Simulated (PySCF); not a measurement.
# CH₉ClSi₃: NMR shifts at several levels of theory, part 2 of 2

PySCF 2.14.0. Atoms count from 0. The steps go on from the part before.

## 9. Shielding tensors: wB97X-D/pcSseg-1

The job: settings as JSON, then the geometry in Å.

```
{"job": {"kind": "nmr", "xc": "wB97X-D", "basis": "pcSseg-1", "pop": false}, "charge": 0, "multiplicity": 1}
Si    -1.874641     0.960511     0.175280
Si     0.082532    -0.047811    -0.633566
Si     1.969663     0.953376     0.340824
C      0.021774    -1.890884    -0.158322
Cl    -1.531923    -2.603879    -0.700221
H     -3.070224     0.584957    -0.635062
H     -1.723772     2.449117     0.156022
H     -2.074542     0.524952     1.592596
H      0.159637     0.061009    -2.123874
H      1.843584     0.905716     1.831307
H      2.065781     2.382737    -0.087038
H      3.227967     0.244429    -0.051366
H      0.836383    -2.463688    -0.624090
H      0.087098    -2.024153     0.931442
```

Method: GIAO wB97X-D/pcSseg-1 NMR shielding, non-relativistic, gas phase.

The program printed:

```text
coarse grid: 13168 points
cycle   1  E = -1372.0428704007  dE = -1.292e-01  |g| = 2.789e-01  |ddm| = 3.197e+00
cycle   2  E = -1372.0600553049  dE = -1.718e-02  |g| = 2.160e-01  |ddm| = 6.183e-01
cycle   3  E = -1372.0712839263  dE = -1.123e-02  |g| = 3.683e-02  |ddm| = 2.438e-01
cycle   4  E = -1372.0717133804  dE = -4.295e-04  |g| = 1.497e-02  |ddm| = 6.559e-02
cycle   5  E = -1372.0717785372  dE = -6.516e-05  |g| = 2.856e-03  |ddm| = 2.248e-02
cycle   6  E = -1372.0717818887  dE = -3.351e-06  |g| = 6.479e-04  |ddm| = 7.518e-03
final grid: 107080 points
cycle   7  E = -1372.1096100968  dE = -9.846e-05  |g| = 5.126e-03  |ddm| = 2.715e-02
cycle   8  E = -1372.1096132130  dE = -3.116e-06  |g| = 3.964e-03  |ddm| = 9.896e-03
cycle   9  E = -1372.1096164854  dE = -3.272e-06  |g| = 6.011e-04  |ddm| = 3.825e-03
cycle  10  E = -1372.1096165836  dE = -9.823e-08  |g| = 2.352e-04  |ddm| = 8.837e-04
cycle  11  E = -1372.1096166006  dE = -1.702e-08  |g| = 5.547e-05  |ddm| = 3.875e-04
cycle  12  E = -1372.1096166019  dE = -1.243e-09  |g| = 9.477e-06  |ddm| = 1.440e-04
cycle  13  E = -1372.1096166019  dE = -6.025e-11  |g| = 2.975e-06  |ddm| = 4.088e-05
converged SCF energy = -1372.1096166019

GIAO shielding tensors (ppm)
atom      isotropic    diamagn.    paramagn.     s11        s22        s33       span
  0 Si     456.644     879.541    -422.896    451.641    454.711    463.581     11.940
  1 Si     416.950     881.180    -464.230    373.456    399.951    477.445    103.989
  2 Si     459.559     880.015    -420.456    454.284    457.269    467.125     12.841
  3 C      154.270     253.327     -99.057    130.251    140.209    192.349     62.098
  4 Cl     882.943    1146.464    -263.521    770.510    793.273   1085.045    314.535
  5 H       27.464      28.267      -0.803     23.539     26.218     32.636      9.097
  6 H       27.990      28.870      -0.880     24.454     26.005     33.513      9.059
  7 H       27.869      29.027      -1.158     24.911     25.977     32.718      7.807
  8 H       27.341      29.620      -2.279     24.199     25.633     32.190      7.992
  9 H       27.954      29.275      -1.321     24.663     26.392     32.807      8.144
 10 H       27.912      28.809      -0.897     24.525     25.736     33.475      8.950
 11 H       27.829      28.769      -0.939     24.243     25.802     33.443      9.200
 12 H       28.355      29.859      -1.504     21.963     28.156     34.945     12.982
 13 H       28.724      31.192      -2.468     23.036     28.356     34.781     11.744
```

Run time: 18 s. Hardware: 1 thread of Arm Neoverse V2, shared host; peak memory 0.91 GiB.

This run: δ C3 30.3, Si1 -64.0, Si0 -105.2, Cl4 56, H8 4.04, H5 3.54 ppm (means over like atoms).

## 10. Shielding tensors: LC-wPBE/pcSseg-1

Same as in step 9 but for these lines:

```diff
@@ -1,2 +1,2 @@
-{"job": {"kind": "nmr", "xc": "wB97X-D", "basis": "pcSseg-1", "pop": false}, "charge": 0, "multiplicity": 1}
+{"job": {"kind": "nmr", "xc": "LC-wPBE", "basis": "pcSseg-1", "pop": false}, "charge": 0, "multiplicity": 1}
 Si    -1.874641     0.960511     0.175280
```

Level: GIAO LC-wPBE/pcSseg-1 NMR shielding, non-relativistic, gas phase.

The program printed:

```text
coarse grid: 13168 points
cycle   1  E = -1371.6183959545  dE = -1.162e-01  |g| = 3.454e-01  |ddm| = 3.203e+00
cycle   2  E = -1371.6500584715  dE = -3.166e-02  |g| = 2.468e-01  |ddm| = 6.624e-01
cycle   3  E = -1371.6640705515  dE = -1.401e-02  |g| = 4.262e-02  |ddm| = 2.513e-01
cycle   4  E = -1371.6648093034  dE = -7.388e-04  |g| = 1.597e-02  |ddm| = 8.857e-02
cycle   5  E = -1371.6648911321  dE = -8.183e-05  |g| = 3.347e-03  |ddm| = 2.897e-02
cycle   6  E = -1371.6648963871  dE = -5.255e-06  |g| = 8.071e-04  |ddm| = 8.913e-03
final grid: 107080 points
cycle   7  E = -1371.7151517248  dE = -4.433e-05  |g| = 6.113e-03  |ddm| = 2.503e-02
cycle   8  E = -1371.7151540253  dE = -2.300e-06  |g| = 3.174e-03  |ddm| = 4.716e-03
cycle   9  E = -1371.7151554461  dE = -1.421e-06  |g| = 6.050e-04  |ddm| = 2.351e-03
cycle  10  E = -1371.7151555395  dE = -9.338e-08  |g| = 1.367e-04  |ddm| = 6.591e-04
cycle  11  E = -1371.7151555497  dE = -1.016e-08  |g| = 2.757e-05  |ddm| = 4.401e-04
cycle  12  E = -1371.7151555503  dE = -5.898e-10  |g| = 8.972e-06  |ddm| = 1.246e-04
converged SCF energy = -1371.7151555503

GIAO shielding tensors (ppm)
atom      isotropic    diamagn.    paramagn.     s11        s22        s33       span
  0 Si     462.395     879.334    -416.938    458.025    461.069    468.091     10.066
  1 Si     425.807     880.938    -455.131    383.201    407.609    486.611    103.410
  2 Si     464.845     879.784    -414.939    459.933    463.345    471.258     11.326
  3 C      161.825     253.480     -91.655    139.741    147.464    198.270     58.529
  4 Cl     901.318    1146.306    -244.988    796.194    816.742   1091.018    294.824
  5 H       27.479      28.178      -0.699     23.479     26.187     32.771      9.293
  6 H       27.996      28.771      -0.775     24.352     25.977     33.660      9.308
  7 H       27.865      28.880      -1.014     24.813     25.957     32.826      8.013
  8 H       27.373      29.599      -2.227     24.125     25.591     32.402      8.278
  9 H       27.953      29.107      -1.154     24.573     26.360     32.927      8.354
 10 H       27.913      28.692      -0.779     24.432     25.696     33.612      9.180
 11 H       27.839      28.667      -0.828     24.170     25.778     33.568      9.398
 12 H       28.472      29.815      -1.343     21.948     28.106     35.363     13.415
 13 H       28.831      31.106      -2.275     23.046     28.326     35.122     12.076
```

It took 23 s on 1 thread of Arm Neoverse V2, shared host; peak memory 0.83 GiB.

This run: δ C3 26.7, Si1 -67.3, Si0 -105.1, Cl4 46, H8 3.95, H5 3.49 ppm (means over like atoms).

## 11. Shielding tensors: PBE0/STO-3G

Same as in step 10 but for these lines:

```diff
@@ -1,2 +1,2 @@
-{"job": {"kind": "nmr", "xc": "LC-wPBE", "basis": "pcSseg-1", "pop": false}, "charge": 0, "multiplicity": 1}
+{"job": {"kind": "nmr", "xc": "PBE0", "basis": "STO-3G", "pop": true}, "charge": 0, "multiplicity": 1}
 Si    -1.874641     0.960511     0.175280
```

With the program's defaults for keys left out, this is: GIAO PBE0/STO-3G NMR shielding, non-relativistic, gas phase.

The program printed:

```text
coarse grid: 13168 points
cycle   1  E = -1356.1825254579  dE = -9.366e-01  |g| = 1.803e-01  |ddm| = 4.065e+00
cycle   2  E = -1356.1946472291  dE = -1.212e-02  |g| = 1.261e-01  |ddm| = 6.550e-01
cycle   3  E = -1356.2007473205  dE = -6.100e-03  |g| = 3.244e-02  |ddm| = 2.478e-01
cycle   4  E = -1356.2010738594  dE = -3.265e-04  |g| = 5.747e-03  |ddm| = 5.113e-02
cycle   5  E = -1356.2010857907  dE = -1.193e-05  |g| = 9.890e-04  |ddm| = 1.089e-02
cycle   6  E = -1356.2010862197  dE = -4.289e-07  |g| = 8.384e-05  |ddm| = 1.966e-03
final grid: 107080 points
cycle   7  E = -1356.1399532147  dE = -2.310e-06  |g| = 3.234e-03  |ddm| = 1.025e-02
cycle   8  E = -1356.1399526641  dE =  5.506e-07  |g| = 3.527e-03  |ddm| = 9.529e-03
cycle   9  E = -1356.1399567211  dE = -4.057e-06  |g| = 1.687e-04  |ddm| = 5.006e-03
cycle  10  E = -1356.1399567332  dE = -1.214e-08  |g| = 9.159e-06  |ddm| = 3.134e-04
cycle  11  E = -1356.1399567333  dE = -3.615e-11  |g| = 2.745e-06  |ddm| = 1.937e-05
converged SCF energy = -1356.1399567333

GIAO shielding tensors (ppm)
atom      isotropic    diamagn.    paramagn.     s11        s22        s33       span
  0 Si     599.550     870.845    -271.295    586.958    596.216    615.476     28.517
  1 Si     563.837     872.808    -308.971    523.999    559.241    608.270     84.271
  2 Si     600.051     870.915    -270.864    588.495    596.025    615.634     27.139
  3 C      200.031     248.697     -48.666    170.620    187.906    241.568     70.948
  4 Cl    1022.208    1127.593    -105.386    967.984    985.660   1112.979    144.995
  5 H       30.814      30.624       0.190     26.376     29.194     36.872     10.497
  6 H       31.083      31.585      -0.502     26.724     28.771     37.755     11.031
  7 H       30.951      32.419      -1.468     27.268     28.825     36.760      9.492
  8 H       30.661      32.269      -1.608     26.582     28.398     37.003     10.422
  9 H       31.076      32.474      -1.398     27.076     29.132     37.020      9.943
 10 H       31.007      31.211      -0.204     26.919     28.523     37.578     10.659
 11 H       31.074      30.953       0.122     26.968     28.664     37.592     10.624
 12 H       30.827      30.435       0.392     24.071     29.621     38.788     14.716
 13 H       30.909      32.077      -1.168     24.975     29.810     37.943     12.968
```

Wall time 3.6 s (1 thread of Arm Neoverse V2, shared host); peak memory 0.38 GiB.

In short: δ C3 34.7, Si1 -46.2, Si0 -82.2, Cl4 4, H8 1.94, H12 1.74 ppm (means over like atoms).

## 12. Nuclear shieldings: PBE0/6-31G

Same as in step 11 but for these lines:

```diff
@@ -1,2 +1,2 @@
-{"job": {"kind": "nmr", "xc": "PBE0", "basis": "STO-3G", "pop": true}, "charge": 0, "multiplicity": 1}
+{"job": {"kind": "nmr", "xc": "PBE0", "basis": "6-31G", "pop": true}, "charge": 0, "multiplicity": 1}
 Si    -1.874641     0.960511     0.175280
```

With the program's defaults for keys left out, this is: GIAO PBE0/6-31G NMR shielding, non-relativistic, gas phase.

The program printed:

```text
coarse grid: 13168 points
cycle   1  E = -1371.4911128922  dE = -1.853e-02  |g| = 1.799e-01  |ddm| = 3.228e+00
cycle   2  E = -1371.4952785298  dE = -4.166e-03  |g| = 1.594e-01  |ddm| = 7.292e-01
cycle   3  E = -1371.5040387701  dE = -8.760e-03  |g| = 2.520e-02  |ddm| = 3.327e-01
cycle   4  E = -1371.5041691141  dE = -1.303e-04  |g| = 1.407e-02  |ddm| = 3.932e-02
cycle   5  E = -1371.5042247134  dE = -5.560e-05  |g| = 1.174e-03  |ddm| = 1.666e-02
cycle   6  E = -1371.5042252137  dE = -5.003e-07  |g| = 3.271e-04  |ddm| = 2.812e-03
final grid: 107080 points
cycle   7  E = -1371.4363083483  dE = -2.899e-06  |g| = 4.183e-03  |ddm| = 1.190e-02
cycle   8  E = -1371.4363052130  dE =  3.135e-06  |g| = 5.375e-03  |ddm| = 1.002e-02
cycle   9  E = -1371.4363132392  dE = -8.026e-06  |g| = 4.092e-04  |ddm| = 5.770e-03
cycle  10  E = -1371.4363132939  dE = -5.469e-08  |g| = 2.878e-05  |ddm| = 7.319e-04
cycle  11  E = -1371.4363132942  dE = -2.831e-10  |g| = 1.131e-05  |ddm| = 7.829e-05
converged SCF energy = -1371.4363132942

GIAO shielding tensors (ppm)
atom      isotropic    diamagn.    paramagn.     s11        s22        s33       span
  0 Si     524.367     881.166    -356.799    518.828    524.370    529.901     11.073
  1 Si     484.587     880.715    -396.128    440.194    473.878    539.689     99.494
  2 Si     528.758     881.843    -353.085    524.693    527.771    533.812      9.119
  3 C      169.486     254.927     -85.441    141.407    159.406    207.644     66.237
  4 Cl     895.759    1144.751    -248.992    785.743    816.407   1085.128    299.384
  5 H       29.059      28.636       0.423     24.893     27.527     34.756      9.863
  6 H       29.567      29.274       0.293     25.671     27.364     35.666      9.995
  7 H       29.300      29.302      -0.003     26.043     27.173     34.683      8.639
  8 H       28.915      29.978      -1.063     25.403     26.982     34.360      8.957
  9 H       29.436      29.778      -0.342     25.803     27.654     34.851      9.048
 10 H       29.449      29.399       0.050     25.685     27.117     35.545      9.859
 11 H       29.444      29.490      -0.046     25.662     27.036     35.634      9.972
 12 H       29.672      30.949      -1.278     22.676     29.620     36.719     14.043
 13 H       30.005      31.258      -1.253     23.838     30.012     36.166     12.328
```

It took 6.8 s on 1 thread of Arm Neoverse V2, shared host; peak memory 0.5 GiB.

Key values: δ C3 30.1, Si1 -39.8, Si0 -81.8, Cl4 36, H8 3.70, H5 3.24 ppm (means over like atoms).

## 13. Run by run: NMR shifts

Shifts (ppm), means over like atoms, with basis size and wall time:

```csv
run,C3,H8,H5,H12,Si1,Si0,Cl4,functions,time
PBE0/pcSseg-1,31.4,4.11,3.57,2.94,-64.5,-106.3,70,158,13 s
mPW1PW91/pcSseg-1,31.6,4.07,3.55,2.94,-63.3,-104.1,67,158,13 s
WP04/pcSseg-1,36.8,3.47,3.06,2.88,-47.1,-87.8,64,158,12 s
B97-2/pcSseg-1,32.0,4.00,3.50,2.95,-61.4,-101.9,67,158,13 s
BHandHLYP/pcSseg-1,30.5,3.88,3.42,2.84,-57.4,-100.7,43,158,13 s
CAM-B3LYP/pcSseg-1,30.6,3.95,3.47,2.83,-61.2,-106.8,60,158,18 s
wB97X-D/pcSseg-1,30.3,4.04,3.54,2.84,-64.0,-105.2,56,158,18 s
LC-wPBE/pcSseg-1,26.7,3.95,3.49,2.67,-67.3,-105.1,46,158,23 s
PBE0/STO-3G,34.7,1.94,1.60,1.74,-46.2,-82.2,4,50,3.6 s
PBE0/6-31G,30.1,3.70,3.24,2.77,-39.8,-81.8,36,79,6.8 s
```

## 14. Summary of results

What follows sums up all 2 parts.

| quantity | value |
| --- | --- |
| point group | C1 |
| rotational constants (main isotopes) | 2.25, 1.06, 0.77 GHz |
| ¹³C shifts against TMS (PBE0/pcSseg-1) | 31.4 ppm |
| ¹H shifts against TMS (PBE0/pcSseg-1, means over atoms taken as alike) | 4.11, 3.57, 2.94 ppm |
| ²⁹Si shifts against TMS (PBE0/pcSseg-1, means over atoms taken as alike) | -64.5, -106.3 ppm |
| ³⁵Cl shifts against HCl (PBE0/pcSseg-1) | 70 ppm |
| range of the shift of Cl4 | 4 to 70 ppm |
| property runs in this session | 10, of which 0 failed and 1 gave unsound results |

Single values in the summary come from the first run of each kind that ended normally (PBE0/pcSseg-1), which need not be the best level. The optimisation took 11 steps and gained 0.277 eV; among the close pairs (by a distance rule), C3–H12 changed most, from 1.041 to 1.099 Å. No frequency check was run at this level, so the end point may be a saddle. At PBE0/pcSseg-1: Shielding is most anisotropic at Cl4 (span 322 ppm, paramagnetic term -273 ppm). In ppm, Cl4 moves most: its shift spreads over 66 ppm, from 4 (PBE0/STO-3G) to 70 (PBE0/pcSseg-1). A minimal basis is unusable for shieldings, so that end is no result.
